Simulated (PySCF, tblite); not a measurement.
# C₅H₁₃GeNSi: geometry, infrared bands and NMR shifts

Aim: predict the infrared bands and NMR shifts of C₅H₁₃GeNSi (`C=CCC(=C)[N]([SiH3])[GeH3]`).

The runs use tblite 0.8.0 and PySCF 2.14.0, with density-fitted response routines of our own; the level of theory stands in each step. All values are computed, except where a source is named. Atoms count from 0, in the outputs and in this text.

### Step 1. The molecule as given

21 atoms, charge 0, multiplicity 1; geometry from: force field or distance geometry start.

Bonds of the start (Å): C0–C1 1.34, C1–C2 1.52, C2–C3 1.51, C3–C4 1.34, C3–N5 1.44, N5–Si6 1.79, N5–Ge7 1.87, C0–H8 1.09, C0–H9 1.08, C1–H10 1.08, C2–H11 1.11, C2–H12 1.10, C4–H13 1.09, C4–H14 1.08, Si6–H15 1.48, Si6–H16 1.48, Si6–H17 1.48, Ge7–H18 1.55, Ge7–H19 1.55, Ge7–H20 1.56.

### Step 2. Relaxing the molecule with GFN2-xTB

Job settings and geometry (Å):

```
{"job": {"kind": "relax", "xc": "GFN2-xTB", "basis": "xTB"}, "charge": 0, "multiplicity": 1}
C      2.907700     1.094700    -1.443400
C      1.748100     0.438300    -1.285900
C      1.415000    -0.190400     0.052800
C      0.048300    -0.837200    -0.005400
C     -0.058800    -2.090500    -0.471800
N     -1.128100    -0.116400     0.414700
Si    -2.399100    -0.876200     1.425700
Ge    -1.321600     1.699900    -0.005500
H      3.611200     1.200200    -0.624100
H      3.131000     1.540200    -2.399800
H      1.065300     0.347400    -2.117900
H      1.408300     0.590700     0.841500
H      2.178500    -0.932700     0.331700
H      0.821800    -2.633100    -0.815800
H     -1.022300    -2.566400    -0.569300
H     -3.413500     0.118900     1.823900
H     -1.786800    -1.430600     2.649000
H     -3.062600    -1.960400     0.676700
H     -1.313200     1.862500    -1.544700
H     -0.162600     2.520800     0.610300
H     -2.675500     2.237100     0.550300
```

On the command line:

```
OMP_NUM_THREADS=1 python probes_run.py task.json out
```

One launch serves the whole session: the jobs run in the order shown.

The program printed:

```text
step      E/eV     max force
  0    -649.51142    1.666
  1    -649.57911    1.239
  2    -649.64250    0.545
  3    -649.69643    0.402
  4    -649.71620    0.315
  5    -649.73398    0.289
  6    -649.74386    0.247
  7    -649.75444    0.227
  8    -649.76173    0.157
  9    -649.76647    0.171
 10    -649.77151    0.187
 11    -649.77572    0.194
 12    -649.77860    0.118
 13    -649.78044    0.095
 14    -649.78211    0.099
 15    -649.78395    0.135
 16    -649.78583    0.138
 17    -649.78740    0.089
 18    -649.78861    0.083
 19    -649.78969    0.083
 20    -649.79089    0.108
 21    -649.79241    0.121
 22    -649.79434    0.115
 23    -649.79643    0.088
 24    -649.79816    0.086
 25    -649.79941    0.091
 26    -649.80053    0.076
 27    -649.80190    0.083
 28    -649.80356    0.098
 29    -649.80521    0.115
 30    -649.80671    0.099
 31    -649.80833    0.085
 32    -649.81036    0.121
 33    -649.81268    0.119
 34    -649.81479    0.128
 35    -649.81662    0.106
 36    -649.81871    0.098
 37    -649.82144    0.138
 38    -649.82431    0.124
 39    -649.82652    0.094
 40    -649.82817    0.104
 41    -649.83010    0.112
 42    -649.83290    0.148
 43    -649.83573    0.138
 44    -649.83698    0.170
 45    -649.83953    0.136
 46    -649.84110    0.096
 47    -649.84381    0.108
 48    -649.84624    0.106
 49    -649.84797    0.098
 50    -649.84897    0.077
 51    -649.84995    0.069
 52    -649.85106    0.072
 53    -649.85206    0.075
 54    -649.85279    0.079
 55    -649.85340    0.071
 56    -649.85408    0.064
 57    -649.85480    0.065
 58    -649.85542    0.064
 59    -649.85589    0.048
 60    -649.85630    0.043
 61    -649.85670    0.036
 62    -649.85702    0.033
 63    -649.85723    0.031
 64    -649.85745    0.034
 65    -649.85776    0.040
 66    -649.85814    0.041
 67    -649.85852    0.048
 68    -649.85885    0.052
 69    -649.85922    0.044
 70    -649.85976    0.072
 71    -649.86062    0.102
 72    -649.86181    0.109
 73    -649.86314    0.098
 74    -649.86447    0.097
 75    -649.86581    0.089
 76    -649.86727    0.101
 77    -649.86893    0.099
 78    -649.87051    0.109
 79    -649.87177    0.102
 80    -649.87259    0.093
 81    -649.87353    0.101
 82    -649.87459    0.080
 83    -649.87615    0.075
 84    -649.87689    0.077
 85    -649.87820    0.089
 86    -649.87930    0.079
 87    -649.88073    0.093
 88    -649.88230    0.159
 89    -649.88416    0.127
 90    -649.88611    0.163
 91    -649.88662    0.191
 92    -649.88874    0.102
 93    -649.88986    0.088
 94    -649.89187    0.073
 95    -649.89316    0.068
 96    -649.89466    0.089
 97    -649.89569    0.078
 98    -649.89659    0.122
 99    -649.89755    0.057
100    -649.89856    0.104
101    -649.89926    0.089
102    -649.89976    0.090
103    -649.90058    0.054
104    -649.90137    0.067
105    -649.90224    0.076
106    -649.90295    0.064
107    -649.90360    0.065
108    -649.90419    0.061
109    -649.90479    0.061
110    -649.90553    0.071
111    -649.90647    0.094
112    -649.90761    0.098
113    -649.90883    0.098
114    -649.91037    0.078
115    -649.91233    0.089
116    -649.91434    0.124
117    -649.91561    0.111
118    -649.91662    0.161
119    -649.91738    0.089
120    -649.91797    0.038
121    -649.91824    0.038
122    -649.91858    0.039
123    -649.91891    0.037
124    -649.91927    0.037
125    -649.91957    0.034
126    -649.91979    0.035
127    -649.91994    0.025
128    -649.92006    0.032
129    -649.92018    0.030
130    -649.92027    0.021
131    -649.92033    0.014
132    -649.92036    0.012
133    -649.92040    0.014
134    -649.92043    0.019
135    -649.92047    0.016
136    -649.92049    0.011
137    -649.92051    0.007
```

Relaxation path: (not every step is listed)

| step | energy from step 0 (eV) | largest force (eV/Å) |
| --- | --- | --- |
| 0 | 0.0000 | 1.6664 |
| 1 | -0.0677 | 1.2389 |
| 2 | -0.1311 | 0.5451 |
| 3 | -0.1850 | 0.4017 |
| 4 | -0.2048 | 0.3151 |
| 5 | -0.2226 | 0.2892 |
| 6 | -0.2324 | 0.2471 |
| 7 | -0.2430 | 0.2271 |
| 8 | -0.2503 | 0.1568 |
| 20 | -0.2795 | 0.1076 |
| 32 | -0.2989 | 0.1209 |
| 44 | -0.3256 | 0.1703 |
| 56 | -0.3427 | 0.0642 |
| 68 | -0.3474 | 0.0516 |
| 80 | -0.3612 | 0.0927 |
| 92 | -0.3773 | 0.1022 |
| 104 | -0.3899 | 0.0668 |
| 116 | -0.4029 | 0.1243 |
| 128 | -0.4086 | 0.0320 |
| 132 | -0.4089 | 0.0124 |
| 133 | -0.4090 | 0.0137 |
| 134 | -0.4090 | 0.0186 |
| 135 | -0.4090 | 0.0164 |
| 136 | -0.4091 | 0.0108 |
| 137 | -0.4091 | 0.0071 |

Distances of close pairs at the start and the end, largest changes first:

| bond | before (Å) | after (Å) | change (Å) |
| --- | --- | --- | --- |
| Ge7–H20 | 1.559 | 1.496 | -0.063 |
| Ge7–H18 | 1.548 | 1.499 | -0.049 |
| Ge7–H19 | 1.548 | 1.499 | -0.049 |
| N5–Si6 | 1.793 | 1.745 | -0.048 |
| C3–N5 | 1.442 | 1.395 | -0.047 |
| N5–Ge7 | 1.874 | 1.843 | -0.031 |
| C0–C1 | 1.342 | 1.321 | -0.020 |
| C1–C2 | 1.516 | 1.498 | -0.018 |

The next job starts from the end point, and lists it.

### Step 3. Infrared spectrum with GFN2-xTB

Job settings and geometry (Å):

```
{"job": {"kind": "ir", "xc": "GFN2-xTB", "basis": "xTB"}, "charge": 0, "multiplicity": 1}
C      2.300934     1.469105    -1.439167
C      1.745344     0.283848    -1.258286
C      1.467432    -0.336533     0.076234
C      0.082946    -0.938308     0.109798
C     -0.098536    -2.212581    -0.224493
N     -0.954172    -0.093028     0.505823
Si    -2.385376    -0.794884     1.216048
Ge    -0.957754     1.677362    -0.007661
H      2.598628     2.088896    -0.607777
H      2.503555     1.860333    -2.421998
H      1.477484    -0.332933    -2.107589
H      1.577206     0.403740     0.872317
H      2.194990    -1.135286     0.245584
H      0.737191    -2.841452    -0.475975
H     -1.073683    -2.662516    -0.271715
H     -3.037348     0.291492     1.947808
H     -1.916527    -1.844409     2.118210
H     -3.313038    -1.323172     0.206539
H     -0.904661     1.787622    -1.501491
H      0.188931     2.421682     0.607835
H     -2.242464     2.247967     0.502767
```

The program printed:

```text
mode    cm-1     km/mol
  1      36.6      0.12
  2      58.9      0.70
  3      96.0      0.71
  4     128.1      2.62
  5     164.9      2.42
  6     171.8      1.11
  7     201.5      1.75
  8     218.8      1.02
  9     240.3      1.82
 10     341.4     10.52
 11     377.4      3.92
 12     405.4     10.83
 13     500.7      6.23
 14     532.5     34.34
 15     558.4     31.63
 16     561.6     15.02
 17     583.3    123.44
 18     616.0     84.66
 19     667.4     17.51
 20     694.7     10.43
 21     762.6    128.20
 22     773.7    562.90
 23     788.5     99.09
 24     814.3    100.51
 25     824.0     62.88
 26     828.9    342.51
 27     842.6    204.68
 28     869.1     43.96
 29     890.8     28.41
 30     907.5     12.81
 31     947.1    115.94
 32     976.2     12.02
 33    1015.4     10.09
 34    1020.6     90.56
 35    1104.6     17.92
 36    1163.4     28.83
 37    1254.7      7.66
 38    1281.7    103.45
 39    1302.1     85.72
 40    1408.3     14.89
 41    1411.9      5.72
 42    1455.9      5.18
 43    1686.1    130.91
 44    1705.5      8.09
 45    1947.9    118.32
 46    2019.5    435.64
 47    2051.9    434.99
 48    2190.2    344.85
 49    2247.4    287.69
 50    2269.7    299.68
 51    2949.0     33.13
 52    2963.2     28.13
 53    3045.8     28.80
 54    3084.9     22.43
 55    3113.0     17.80
 56    3117.6     46.38
 57    3139.7     60.83
```

The strongest bands and the atoms that carry them (share of the mass-weighted mode):

| cm⁻¹ | km/mol | atoms |
| --- | --- | --- |
| 774 | 562.9 | H20 25 %, H16 18 %, H19 16 %, H18 15 % |
| 829 | 342.5 | H18 38 %, H20 28 %, H15 10 % |
| 843 | 204.7 | H19 48 %, H20 38 % |
| 2020 | 435.6 | H19 49 %, H18 49 % |
| 2052 | 435.0 | H20 79 %, H18 12 % |
| 2190 | 344.9 | H17 96 % |
| 2247 | 287.7 | H15 96 % |
| 2270 | 299.7 | H16 97 % |

### Step 4. NMR shieldings: PBE0/pcSseg-1

Same as in step 3 but for these lines:

```diff
@@ -1,2 +1,2 @@
-{"job": {"kind": "ir", "xc": "GFN2-xTB", "basis": "xTB"}, "charge": 0, "multiplicity": 1}
+{"job": {"kind": "nmr", "xc": "PBE0", "basis": "pcSseg-1"}, "charge": 0, "multiplicity": 1}
 C      2.300934     1.469105    -1.439167
```

With the program's defaults for keys left out, this is: GIAO PBE0/pcSseg-1 NMR shielding, non-relativistic, gas phase.

The program printed:

```text
coarse grid: 76984 points
cycle   1  E = -2618.5115128307  dE =  1.858e-01  |g| = 9.588e-01  |ddm| = 4.242e+00
cycle   2  E = -2618.4737087040  dE =  3.780e-02  |g| = 1.009e+00  |ddm| = 1.165e+00
cycle   3  E = -2618.6017901111  dE = -1.281e-01  |g| = 1.293e-01  |ddm| = 7.415e-01
cycle   4  E = -2618.6043888648  dE = -2.599e-03  |g| = 6.370e-02  |ddm| = 1.433e-01
cycle   5  E = -2618.6051780908  dE = -7.892e-04  |g| = 1.232e-02  |ddm| = 6.106e-02
cycle   6  E = -2618.6052115858  dE = -3.349e-05  |g| = 4.645e-03  |ddm| = 1.591e-02
cycle   7  E = -2618.6052166613  dE = -5.076e-06  |g| = 1.123e-03  |ddm| = 4.525e-03
final grid: 161832 points
cycle   8  E = -2618.6051112617  dE =  4.333e-07  |g| = 1.832e-03  |ddm| = 3.715e-03
cycle   9  E = -2618.6051092953  dE =  1.966e-06  |g| = 3.348e-03  |ddm| = 4.286e-03
cycle  10  E = -2618.6051120713  dE = -2.776e-06  |g| = 2.597e-04  |ddm| = 2.874e-03
cycle  11  E = -2618.6051120866  dE = -1.526e-08  |g| = 3.572e-05  |ddm| = 2.637e-04
cycle  12  E = -2618.6051120868  dE = -2.419e-10  |g| = 1.248e-05  |ddm| = 3.555e-05
converged SCF energy = -2618.6051120868

GIAO shielding tensors (ppm)
atom      isotropic    diamagn.    paramagn.     s11        s22        s33       span
  0 C       58.349     253.701    -195.352    -58.272     72.578    160.742    219.014
  1 C       36.206     257.794    -221.588    -83.906     48.810    143.713    227.619
  2 C      138.177     248.300    -110.123    127.329    131.774    155.427     28.098
  3 C       23.911     253.987    -230.076    -92.823     35.056    129.500    222.323
  4 C       88.988     256.756    -167.769      1.220    113.166    152.577    151.357
  5 N      209.319     336.172    -126.853    147.625    222.312    258.020    110.395
  6 Si     396.501     881.666    -485.165    337.092    379.976    472.435    135.343
  7 Ge    1465.573    2757.621   -1292.048   1366.173   1415.482   1615.063    248.890
  8 H       26.156      31.454      -5.298     21.724     26.281     30.464      8.740
  9 H       26.077      28.817      -2.741     22.449     25.728     30.053      7.604
 10 H       25.582      32.393      -6.811     21.976     25.948     28.823      6.847
 11 H       28.687      33.329      -4.641     26.272     28.662     31.128      4.856
 12 H       28.366      31.376      -3.010     24.118     27.853     33.128      9.010
 13 H       27.254      32.610      -5.356     24.860     25.511     31.391      6.531
 14 H       27.473      33.455      -5.982     24.645     25.113     32.660      8.015
 15 H       27.060      30.308      -3.248     22.662     26.556     31.961      9.299
 16 H       26.968      30.155      -3.187     23.768     25.131     32.006      8.238
 17 H       26.822      30.190      -3.367     23.395     24.143     32.930      9.535
 18 H       26.957      30.687      -3.730     20.621     22.915     37.335     16.714
 19 H       26.864      31.503      -4.639     20.086     23.191     37.315     17.230
 20 H       27.274      30.798      -3.524     19.825     23.621     38.376     18.551
```

Run time: 86 s. Hardware: 1 thread of Arm Neoverse N1, shared host; peak memory 0.98 GiB.

Shifts follow as δ = σ(reference) − σ, with reference shieldings (ppm) from runs at the same level and on the same kind of geometry: 1H TMS 31.72, 13C TMS 186.9, 29Si TMS 349.2, 15N NH3 267.7, 73Ge GeMe4 1331. The references are single molecules in the gas phase, so shifts against H2O, NH3, PH3, H3PO4 or CFCl3 are not on the usual liquid scales and can be off by tens of ppm. Atoms listed in one row are averaged.

| atoms | environment | σ (ppm) | δ (ppm) |
| --- | --- | --- | --- |
| C3 | alkene carbon bearing nitrogen | 23.9 | 163.0 |
| C1 | alkene CH | 36.2 | 150.7 |
| C0 | terminal =CH2 carbon | 58.3 | 128.6 |
| C4 | β carbon of an enol-ether or enamine type C=C | 89.0 | 97.9 |
| C2 | allylic sp3 CH2 | 138.2 | 48.7 |
| H10 | hydrogen on an alkene CH | 25.58 | 6.13 |
| H9 | hydrogen on a terminal =CH2 carbon | 26.08 | 5.64 |
| H8 | hydrogen on a terminal =CH2 carbon | 26.16 | 5.56 |
| H15, H16, H17 | hydrogen on a silicon bonded to N | 26.95 | 4.77 |
| H18, H19, H20 | hydrogen on a germanium bonded to N | 27.03 | 4.69 |
| H13 | hydrogen on a β carbon of an enol-ether or enamine type C=C | 27.25 | 4.46 |
| H14 | hydrogen on a β carbon of an enol-ether or enamine type C=C | 27.47 | 4.24 |
| H11, H12 | hydrogen on an allylic sp3 CH2 | 28.53 | 3.19 |
| N5 | enamine nitrogen | 209.3 | 58.4 |
| Si6 | silicon bonded to N, 3 H | 396.5 | -47.3 |
| Ge7 | germanium bonded to N, 3 H | 1466 | -135 |

Charges from the same density, by scheme (e):

| atoms | Mulliken | IAO | Hirshfeld | ESP fit |
| --- | --- | --- | --- | --- |
| C0 | -0.13 | -0.32 | -0.10 | -0.56 |
| C1 | -0.25 | -0.13 | -0.03 | 0.06 |
| C2 | -0.14 | -0.28 | -0.07 | -0.34 |
| C3 | 0.06 | 0.13 | 0.05 | 0.28 |
| C4 | -0.17 | -0.42 | -0.15 | -0.68 |
| N5 | -1.02 | -0.69 | -0.24 | -0.36 |
| Si6 | 0.62 | 0.73 | 0.34 | 0.43 |
| Ge7 | 0.46 | 0.61 | 0.35 | 0.34 |

Mayer bond orders: C0–C1 1.97, C1–C2 1.01, C2–C3 1.03, C3–C4 1.90, C3–N5 0.96, N5–Si6 0.90, N5–Ge7 0.77.

### Step 5. Results

| quantity | value |
| --- | --- |
| strongest single infrared mode (GFN2-xTB) | 774 cm⁻¹, 563 km/mol |
| zero-point energy (GFN2-xTB) | 96.3 kcal/mol |
| 13C shifts against TMS (PBE0/pcSseg-1) | 163.0, 150.7, 128.6, 97.9, 48.7 ppm |
| 1H shifts against TMS (PBE0/pcSseg-1, means over atoms taken as alike) | 6.13, 5.64, 5.56, 4.77, 4.69, 4.46, 4.24, 3.19 ppm |
| 15N shifts against NH3 (PBE0/pcSseg-1) | 58.4 ppm |
| 29Si shifts against TMS (PBE0/pcSseg-1) | -47.3 ppm |
| 73Ge shifts against GeMe4 (PBE0/pcSseg-1) | -135 ppm |

In words: The optimisation took 137 steps and gained 0.409 eV; among the close pairs (by a distance rule), Ge7–H20 changed most, from 1.559 to 1.496 Å. All 57 modes are real, so the xTB geometry is a minimum. The strongest single mode, at 774 cm⁻¹, has its largest shares on H20, H16, H19 and H18 (the list is cut at 4 atoms). GFN2-xTB is a fitted tight-binding method: band positions and strengths are rough. Its intensities can rank the bands wrongly. H10 (hydrogen on an alkene CH) lies farthest downfield among hydrogen, at 6.13 ppm; attached to an sp2 carbon and in the plane of the double bond. At PBE0/pcSseg-1: The widest tensor belongs to Ge7: span 249 ppm, with a paramagnetic part of -1292 ppm. Spin-orbit coupling is left out, which matters for shieldings and couplings at and beside the heavy atoms.
